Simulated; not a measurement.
# Cd2TeO: how the settings move a single-point run

Question: which choices in the input matter for Cd2TeO? The cell is built on a prototype (ordering on rocksalt) and needn't be the phase found in nature.

Computed with an electronic-structure code (reference: DFT, PBEsol, plane waves, PAW, unless a step's input says otherwise).

### 1 The system as given

Symmetry: R-3m, No. 166, trigonal system. Conventional cell: a = 3.778 Å, b = 3.778 Å, c = 19.256 Å, α = 90.00°, β = 90.00°, γ = 120.00°. O (site symmetry -3m) has 6 Cd at 2.48 Å as nearest neighbours. Te (site symmetry -3m) is surrounded by 6 Cd at 2.98 Å. Cd (site symmetry 3m) is surrounded by 3 O at 2.48 Å and 3 Te at 2.98 Å.

Structure file:

```cif
data_structure
_symmetry_space_group_name_H-M 'P 1'
_symmetry_Int_Tables_number 1
_cell_length_a 6.7791
_cell_length_b 6.7791
_cell_length_c 6.7791
_cell_angle_alpha 32.361
_cell_angle_beta 32.361
_cell_angle_gamma 32.361
_cell_volume 79.35
loop_
_atom_site_label
_atom_site_type_symbol
_atom_site_fract_x
_atom_site_fract_y
_atom_site_fract_z
_atom_site_occupancy
O1 O 0.00000 0.00000 0.00000 1
Te1 Te 0.50000 0.50000 0.50000 1
Cd1 Cd 0.27220 0.27220 0.27220 1
Cd2 Cd 0.72780 0.72780 0.72780 1
```

### 2 Reference

Contents of input.yaml:

```yaml
crystal:
  lattice:
    - [1.8891046715, 1.0906750906, 6.4185605697]
    - [-1.8891046715, 1.0906750906, 6.4185605697]
    - [0.0, -2.1813501812, 6.4185605697]
  atoms:
    - { symbol: O, position: [1.0, 0.0, 0.0] }
    - { symbol: Te, position: [0.5, 0.5, 0.5] }
    - { symbol: Cd, position: [0.2722029345, 0.2722029345, 0.2722029345] }
    - { symbol: Cd, position: [0.7277970655, 0.7277970655, 0.7277970655] }
kpoints:
  mp_grid: { grid: [6, 6, 6] }
hamiltonian:
  xc: pbesol
scf:
  occupations: { method: fermi_dirac, width: 0.02 }
  n_extra_bands: 5
output:
  forces: true
  stress: true
  eigenvalues: true
```

Run with:

```sh
$ dft run input.yaml --threads 4 --pin off --max-ram 3686MiB --backend cpu --events-out ev --progress --plain --runs-dir out
```

The main lines of its log:

```text
[...]
Basis set: ecut = 420 eV, 1557 PW (Γ), FFT grids on a1−a3, a2−a3, a3, exchange–correlation on 54×54×96 points (8 copies of the dense FFT grid, shifted against one another)
[...]
k-points: 32 of 216
[...]
SCF iter   1: F=—  HF=-23829.700947 eV  |F-HF|=—  |Δ(HF+E_count)|=         —  Δρ=1.29e-2  dr2=1.34e-1  ethr=1.77e-3  ⟨swp⟩=6.3  Hψ=4387  notcnv=0
preconditioner: auto → Kerker (q_TF=auto, 2.618 Å⁻¹)  [metal: Δε(μ)=0.020 eV  Ē_g=11.206 eV  σ=0.020 eV  W_gap=0.24  n_scr=28 (ndim 8)  ℏωp=25.0 eV  f_vac=0.004  D(μ)=1.96/eV (n_scr^D=16)]
SCF iter   2: F=—  HF=-23829.676603 eV  |F-HF|=—  |Δ(HF+E_count)|=   2.43e-2  Δρ=5.52e-3  dr2=3.29e-2  ethr=2.16e-4  ⟨swp⟩=2.0  Hψ=1622  notcnv=0  defer=12
[...]
SCF iter   8: F=—  HF=-23829.668517 eV  |F-HF|=—  |Δ(HF+E_count)|=   9.75e-8  Δρ=9.59e-6  dr2=1.06e-7  ethr=2.12e-9  ⟨swp⟩=2.0  Hψ=1872  notcnv=0  defer=15
SCF iter   9: F=-23829.668517 eV  HF=-23829.668517 eV  |F-HF|=1.43e-9  |Δ(HF+E_count)|=   1.05e-8  Δρ=3.31e-6  dr2=9.18e-9  ethr=1.61e-10  ⟨swp⟩=7.1  Hψ=4246  notcnv=0
[...]
SCF converged after 9 iterations
Free energy (F): -23829.668517 eV
[...]
E sigma→0 (E₀):  -23829.667254 eV
[...]
Fermi energy:    12.447907 eV
[...]
  P = ⅓ Tr σ = -2.2650 GPa (-22.650 kbar)
[...]
```

Run time: 3.2 s. Hardware: 4 threads of Arm Neoverse N1, shared host; peak memory 0.43 GiB.

### 3 Changing settings: xc lda

Edit input.yaml of step 2 so:

```diff
@@ -13,3 +13,3 @@
 hamiltonian:
-  xc: pbesol
+  xc: lda
 scf:
```

Run with:

```sh
$ dft run input.yaml --threads 4 --pin off --max-ram 3686MiB --backend cpu --events-out ev --progress --plain --runs-dir out
```

What it wrote (excerpt; [...] marks lines left out):

```text
Warning: RAYON_NUM_THREADS=4 ignored (pool sized by the plan → 4); use --threads N
[...]
scf.n_extra_bands = 5 over 31 filled bands (N_el = 62.0): the run solves 36 bands
[...]
Pseudopotentials: kind: paw
Pseudopotential: O, paw, valence charge 6, recommended cutoff 420 eV (normal), O.paw
Pseudopotential: Te, paw, valence charge 16, recommended cutoff 420 eV (normal), Te.paw
Pseudopotential: Cd, paw, valence charge 20, recommended cutoff 420 eV (normal), Cd.paw
Functional definition: SPW92
[...]
Crystal: 4 atoms, lattice volume = 79.349 Å³
Basis set: ecut = 420 eV, 1557 PW (Γ), FFT grids on a1−a3, a2−a3, a3
Bands: 36, of which v1, the nominal top of the filled ones, is band 31 counted from 1 (30 counted from 0)
Symmetry: 12 space group operations
Space group: R-3m (ITA 166), of the structure as read, at distance tolerance 4.3e-5 Å
k-points: 32 of 216
[...]
SCF iter   1: F=—  HF=-23617.344123 eV  |F-HF|=—  |Δ(HF+E_count)|=         —  Δρ=1.53e-2  dr2=1.79e-1  ethr=1.77e-3  ⟨swp⟩=6.3  Hψ=4397  notcnv=0
[...]
SCF iter   8: F=-23617.296613 eV  HF=-23617.296613 eV  |F-HF|=3.75e-8  |Δ(HF+E_count)|=   2.51e-7  Δρ=9.58e-6  dr2=8.28e-8  ethr=1.61e-10  ⟨swp⟩=6.1  Hψ=5247  notcnv=0
[...]
SCF converged after 8 iterations
Free energy (F): -23617.296613 eV
[...]
E sigma→0 (E₀):  -23617.295242 eV
Entropy (-TS):   -0.002740 eV (-0.685 meV/atom)
Fermi energy:    12.228048 eV
[...]
--- Forces (eV/Å), atoms counted from 1 ---
  atom   1  O     -0.00000000    -0.00000000     0.00000000
  atom   2  Te     0.00000000     0.00000000     0.00000000
  atom   3  Cd    -0.00000000    -0.00000000     0.22647151
  atom   4  Cd     0.00000000     0.00000000    -0.22647151
[...]
--- Stress (GPa, compression-positive) ---
       -5.735585      -0.000000       0.000000
       -0.000000      -5.735585      -0.000000
        0.000000      -0.000000      -3.987405
  P = ⅓ Tr σ = -5.1529 GPa (-51.529 kbar)
--- Band table (eV; the first three rows and the last of 32) ---
[...]
```

Run time: 2.6 s. Hardware: 4 threads of Arm Neoverse N1, shared host; peak memory 0.41 GiB.

A change of functional puts the total energy on another scale; the pressure goes from -2.3 to -5.2 GPa and the largest force goes from 0.18 to 0.23 eV/Å. At this fixed cell a lower pressure means that this functional prefers a smaller volume than the reference.

### 4 Changing settings: mixing.ndim 1

Edit input.yaml of step 2 so:

```diff
@@ -17,2 +17,4 @@
   n_extra_bands: 5
+  mixing: { ndim: 1 }
+  max_iter: 100
 output:
```

Run with:

```sh
$ dft run input.yaml --threads 4 --pin off --max-ram 3686MiB --backend cpu --events-out ev --progress --plain --runs-dir out
```

What it wrote (excerpt; [...] marks lines left out):

```text
Warning: RAYON_NUM_THREADS=4 ignored (pool sized by the plan → 4); use --threads N
[...]
scf.n_extra_bands = 5 over 31 filled bands (N_el = 62.0): the run solves 36 bands
[...]
[... 4 set-up lines as earlier in the session ...]
Functional definition: PBEsol
[...]
Crystal: 4 atoms, lattice volume = 79.349 Å³
Basis set: ecut = 420 eV, 1557 PW (Γ), FFT grids on a1−a3, a2−a3, a3, exchange–correlation on 54×54×96 points (8 copies of the dense FFT grid, shifted against one another)
Bands: 36, of which v1, the nominal top of the filled ones, is band 31 counted from 1 (30 counted from 0)
[... 1 set-up line as earlier in the session ...]
[...]
the search or the solves at the SCF's close seem to have found levels that the self-consistency loop had missed (the run counts 1). By its estimate they hold under 1e-12 electrons; where the run keeps them, the occupations were computed again with them
[...]
SCF converged after 37 iterations
Free energy (F): -23829.668517 eV
[...]
E sigma→0 (E₀):  -23829.667254 eV
Entropy (-TS):   -0.002526 eV (-0.631 meV/atom)
Fermi energy:    12.447971 eV
[...]
--- Forces (eV/Å), atoms counted from 1 ---
  atom   1  O     -0.00000000    -0.00000000    -0.00000000
  atom   2  Te     0.00000000     0.00000000     0.00000000
  atom   3  Cd    -0.00000000    -0.00000000     0.17693176
  atom   4  Cd     0.00000000     0.00000000    -0.17693176
[...]
--- Stress (GPa, compression-positive) ---
       -2.918946      -0.000000      -0.000000
       -0.000000      -2.918946      -0.000000
        0.000000      -0.000000      -0.956942
  P = ⅓ Tr σ = -2.2649 GPa (-22.649 kbar)
--- Band table (eV; the first three rows and the last of 32) ---
[...]
```

Run time: 6.5 s. Hardware: 4 threads of Arm Neoverse N1, shared host; peak memory 0.42 GiB.

The changed mixing doesn't alter the result here (within 0.5 meV/atom). Cost: 37 SCF cycles against 9, 6.5 s against 3.2 s.

### 5 Changed: ecutwfc 200

Edit input.yaml of step 2 so:

```diff
@@ -21 +21,3 @@
   eigenvalues: true
+basis:
+  ecutwfc: 200
```

Run with:

```sh
$ dft run input.yaml --threads 4 --pin off --max-ram 3686MiB --backend cpu --events-out ev --progress --plain --runs-dir out
```

What it wrote (excerpt; [...] marks lines left out):

```text
Warning: basis.ecutwfc = 200 eV is below the records' recommended 420 eV, and the density's cutoff is lower with it unless basis.ecutrho_ratio is high enough to keep the records' density cutoff: compare with a run at a higher cutoff
Warning: RAYON_NUM_THREADS=4 ignored (pool sized by the plan → 4); use --threads N
[...]
scf.n_extra_bands = 5 over 31 filled bands (N_el = 62.0): the run solves 36 bands
[...]
[... 5 set-up lines as earlier in the session ...]
[...]
Crystal: 4 atoms, lattice volume = 79.349 Å³
Basis set: ecut = 200 eV, 501 PW (Γ), FFT grids on a1−a3, a2−a3, a3, exchange–correlation on 36×36×64 points (8 copies of the dense FFT grid, shifted against one another)
[...]
[... 2 set-up lines as earlier in the session ...]
k-points: 32 of 216
[...]
SCF iter   1: F=—  HF=-23794.870974 eV  |F-HF|=—  |Δ(HF+E_count)|=         —  Δρ=1.55e-1  dr2=1.02e1  ethr=1.77e-3  ⟨swp⟩=5.8  Hψ=3885  notcnv=0
[...]
SCF iter   9: F=-23790.254018 eV  HF=-23790.254018 eV  |F-HF|=2.54e-8  |Δ(HF+E_count)|=   3.40e-7  Δρ=8.34e-6  dr2=9.53e-8  ethr=1.61e-10  ⟨swp⟩=4.7  Hψ=4285  notcnv=0
[...]
SCF converged after 9 iterations
Free energy (F): -23790.254018 eV
[...]
E sigma→0 (E₀):  -23790.252466 eV
Entropy (-TS):   -0.003104 eV (-0.776 meV/atom)
Fermi energy:    12.420037 eV
[...]
--- Forces (eV/Å), atoms counted from 1 ---
  atom   1  O     -0.00000000    -0.00000000     0.00000000
  atom   2  Te     0.00000000     0.00000000     0.00000000
  atom   3  Cd    -0.00000000    -0.00000000     0.08317282
  atom   4  Cd     0.00000000     0.00000000    -0.08317282
[...]
--- Stress (GPa, compression-positive) ---
       -8.622979      -0.000000       0.000000
       -0.000000      -8.622979      -0.000000
        0.000000      -0.000000      -2.814148
  P = ⅓ Tr σ = -6.6867 GPa (-66.867 kbar)
--- Band table (eV; the first three rows and the last of 32) ---
[...]
```

Wall time 1.4 s (4 threads of Arm Neoverse N1, shared host); peak memory 0.33 GiB.

Changing the cutoff moves the energy by +9.85 eV/atom, and the pressure goes from -2.3 to -6.7 GPa and the largest force goes from 0.18 to 0.08 eV/Å. The lower cutoff gives the higher energy: the smaller basis describes the state less well. The log warns that the cutoff is under what these potentials recommend, so the shift is basis error. Cost: 1.4 s against 3.2 s.

### 6 Changed: occupations.method methfessel_paxton, occupations.width 0.05

Edit input.yaml of step 2 so:

```diff
@@ -15,3 +15,3 @@
 scf:
-  occupations: { method: fermi_dirac, width: 0.02 }
+  occupations: { method: methfessel_paxton, width: 0.05 }
   n_extra_bands: 5
```

Run with:

```sh
$ dft run input.yaml --threads 4 --pin off --max-ram 3686MiB --backend cpu --events-out ev --progress --plain --runs-dir out
```

What it wrote (excerpt; [...] marks lines left out):

```text
Warning: RAYON_NUM_THREADS=4 ignored (pool sized by the plan → 4); use --threads N
[...]
scf.n_extra_bands = 5 over 31 filled bands (N_el = 62.0): the run solves 36 bands
[...]
[... 5 set-up lines as earlier in the session ...]
[...]
Crystal: 4 atoms, lattice volume = 79.349 Å³
Basis set: ecut = 420 eV, 1557 PW (Γ), FFT grids on a1−a3, a2−a3, a3, exchange–correlation on 54×54×96 points (8 copies of the dense FFT grid, shifted against one another)
Bands: 36, of which v1, the nominal top of the filled ones, is band 31 counted from 1 (30 counted from 0)
[... 1 set-up line as earlier in the session ...]
[...]
SCF converged after 9 iterations
Stability not checked: this state was not tested for a lower state beside it, because cold or Methfessel-Paxton smearing, or corrected tetrahedra, fill the levels in a way that the test cannot read (fill_not_monotonic; see scf.lower_state_search)
Free energy (F): -23829.667256 eV
[...]
E sigma→0 (E₀):  -23829.667159 eV
Entropy (-TS):   -0.000386 eV (-0.096 meV/atom)
Fermi energy:    12.451253 eV
[...]
--- Forces (eV/Å), atoms counted from 1 ---
  atom   1  O     -0.00000000    -0.00000000    -0.00000000
  atom   2  Te     0.00000000     0.00000000    -0.00000000
  atom   3  Cd    -0.00000000    -0.00000000     0.17855720
  atom   4  Cd     0.00000000     0.00000000    -0.17855720
[...]
--- Stress (GPa, compression-positive) ---
       -2.925899      -0.000000       0.000000
       -0.000000      -2.925899      -0.000000
        0.000000      -0.000000      -0.959461
  P = ⅓ Tr σ = -2.2704 GPa (-22.704 kbar)
--- Band table (eV; the first three rows and the last of 32) ---
[...]
```

Wall time 3.3 s (4 threads of Arm Neoverse N1, shared host); peak memory 0.43 GiB.

Changing the smearing leaves the energy as it was (0.0 meV/atom).

### 7 Changed: occupations.width 0.05

Edit input.yaml of step 2 so:

```diff
@@ -15,3 +15,3 @@
 scf:
-  occupations: { method: fermi_dirac, width: 0.02 }
+  occupations: { method: fermi_dirac, width: 0.05 }
   n_extra_bands: 5
```

Run with:

```sh
$ dft run input.yaml --threads 4 --pin off --max-ram 3686MiB --backend cpu --events-out ev --progress --plain --runs-dir out
```

What it wrote (excerpt; [...] marks lines left out):

```text
Warning: RAYON_NUM_THREADS=4 ignored (pool sized by the plan → 4); use --threads N
[...]
scf.n_extra_bands = 5 over 31 filled bands (N_el = 62.0): the run solves 36 bands
[...]
[... 5 set-up lines as earlier in the session ...]
[...]
Crystal: 4 atoms, lattice volume = 79.349 Å³
Basis set: ecut = 420 eV, 1557 PW (Γ), FFT grids on a1−a3, a2−a3, a3, exchange–correlation on 54×54×96 points (8 copies of the dense FFT grid, shifted against one another)
Bands: 36, of which v1, the nominal top of the filled ones, is band 31 counted from 1 (30 counted from 0)
[... 1 set-up line as earlier in the session ...]
[...]
k-points: 32 of 216
[...]
SCF iter   1: F=—  HF=-23829.706200 eV  |F-HF|=—  |Δ(HF+E_count)|=         —  Δρ=1.30e-2  dr2=1.35e-1  ethr=1.77e-3  ⟨swp⟩=6.2  Hψ=4352  notcnv=0
[...]
SCF iter   8: F=-23829.673999 eV  HF=-23829.673999 eV  |F-HF|=2.73e-8  |Δ(HF+E_count)|=   4.36e-8  Δρ=6.89e-6  dr2=5.61e-8  ethr=1.61e-10  ⟨swp⟩=6.8  Hψ=4720  notcnv=0
[...]
SCF converged after 8 iterations
Free energy (F): -23829.673999 eV
[...]
E sigma→0 (E₀):  -23829.668200 eV
Entropy (-TS):   -0.011598 eV (-2.900 meV/atom)
Fermi energy:    12.438181 eV
[...]
--- Forces (eV/Å), atoms counted from 1 ---
  atom   1  O     -0.00000000    -0.00000000     0.00000000
  atom   2  Te    -0.00000000     0.00000000     0.00000000
  atom   3  Cd    -0.00000000    -0.00000000     0.15521862
  atom   4  Cd     0.00000000     0.00000000    -0.15521862
[...]
--- Stress (GPa, compression-positive) ---
       -2.858833      -0.000000       0.000000
       -0.000000      -2.858833      -0.000000
        0.000000      -0.000000      -1.025492
  P = ⅓ Tr σ = -2.2477 GPa (-22.477 kbar)
--- Band table (eV; the first three rows and the last of 32) ---
[...]
```

Run time: 2.6 s. Hardware: 4 threads of Arm Neoverse N1, shared host; peak memory 0.42 GiB.

Changing the smearing moves the energy by -0.2 meV/atom (σ→0 values), and the largest force goes from 0.18 to 0.16 eV/Å. Cost: 8 SCF cycles against 9.

### 8 Changed: dispersion d4

Edit input.yaml of step 2 so:

```diff
@@ -14,2 +14,3 @@
   xc: pbesol
+  dispersion: d4
 scf:
```

Run with:

```sh
$ dft run input.yaml --threads 4 --pin off --max-ram 3686MiB --backend cpu --events-out ev --progress --plain --runs-dir out
```

What it wrote (excerpt; [...] marks lines left out):

```text
Warning: RAYON_NUM_THREADS=4 ignored (pool sized by the plan → 4); use --threads N
[...]
scf.n_extra_bands = 5 over 31 filled bands (N_el = 62.0): the run solves 36 bands
[...]
[... 5 set-up lines as earlier in the session ...]
[...]
Crystal: 4 atoms, lattice volume = 79.349 Å³
Basis set: ecut = 420 eV, 1557 PW (Γ), FFT grids on a1−a3, a2−a3, a3, exchange–correlation on 54×54×96 points (8 copies of the dense FFT grid, shifted against one another)
Bands: 36, of which v1, the nominal top of the filled ones, is band 31 counted from 1 (30 counted from 0)
[... 1 set-up line as earlier in the session ...]
[...]
the search or the solves at the SCF's close seem to have found levels that the self-consistency loop had missed (the run counts 1). By its estimate they hold under 1e-12 electrons; where the run keeps them, the occupations were computed again with them
[...]
SCF converged after 9 iterations
Free energy (F): -23830.555056 eV
[...]
E sigma→0 (E₀):  -23830.553793 eV
Entropy (-TS):   -0.002526 eV (-0.631 meV/atom)
Fermi energy:    12.447907 eV
[...]
--- Forces (eV/Å), atoms counted from 1 ---
  atom   1  O     -0.00000000    -0.00000000     0.00000000
  atom   2  Te     0.00000000     0.00000000    -0.00000000
  atom   3  Cd    -0.00000000    -0.00000000     0.17835297
  atom   4  Cd     0.00000000     0.00000000    -0.17835297
[...]
--- Stress (GPa, compression-positive) ---
       -4.607660      -0.000000       0.000000
       -0.000000      -4.607660      -0.000000
        0.000000      -0.000000      -2.682317
  P = ⅓ Tr σ = -3.9659 GPa (-39.659 kbar)
--- Band table (eV; the first three rows and the last of 32) ---
[...]
```

It took 3.3 s on 4 threads of Arm Neoverse N1, shared host; peak memory 0.43 GiB.

The energy moves by -221.6 meV/atom, nearly all of it the dispersion term itself (-221.6 meV/atom); that offset belongs to the model and is no gain or loss of stability; the pressure goes from -2.3 to -4.0 GPa.

### 9 Side by side

```tsv
run	ending	energy change	pressure (GPa)	gap (eV)	force (eV/Å)	cycles	time
reference	converged	0	-2.3	0.00	0.18	9	3.2 s
1: xc lda	converged	not comparable	-5.2	0.00	0.23	8	2.6 s
2: mixing.ndim 1	converged	0.0 meV/atom	-2.3	0.00	0.18	37	6.5 s
3: ecutwfc 200	converged	+9.85 eV/atom	-6.7	0.00	0.08	9	1.4 s
4: occupations.method methfessel_paxton, occupations.width 0.05	converged	0.0 meV/atom (σ→0)	-2.3	0.00	0.18	9	3.3 s
5: occupations.width 0.05	converged	-0.2 meV/atom (σ→0)	-2.2	0.00	0.16	8	2.6 s
6: dispersion d4	converged	-221.6 meV/atom (offset of the dispersion model)	-4.0	0.00	0.18	9	3.3 s
```

Residual by cycle in the longest SCF loop of each run; runs are numbered as in the table. The quantity is the density residual dr2, in eV.

```tsv
cycle	reference	run 1	run 2	run 3	run 4	run 5	run 6
1	0.134	0.179	0.134	10.2	0.134	0.135	0.134
4	8.7e-4	0.00182	0.00551	0.00718	9.4e-4	6.3e-4	8.7e-4
8	1.1e-7	8.3e-8	8.9e-4	1.5e-6	1.6e-7	5.6e-8	1.1e-7
11	-	-	2.9e-4	-	-	-	-
14	-	-	9.5e-5	-	-	-	-
17	-	-	3.2e-5	-	-	-	-
21	-	-	7.5e-6	-	-	-	-
24	-	-	2.5e-6	-	-	-	-
27	-	-	8.6e-7	-	-	-	-
30	-	-	2.9e-7	-	-	-	-
34	-	-	6.8e-8	-	-	-	-
37	-	-	2.3e-8	-	-	-	-
```

What this shows: Semilocal functionals close small gaps, so the missing gap need not be the real solid's. Run 3 ran under the cutoff that the potentials recommend, as the log warns, so basis error is mixed into its values, and swamps them where the cutoff is far short. Of the variants the dearest is «mixing.ndim 1» (6.5 s), the cheapest «ecutwfc 200» (1.4 s), on a shared host.
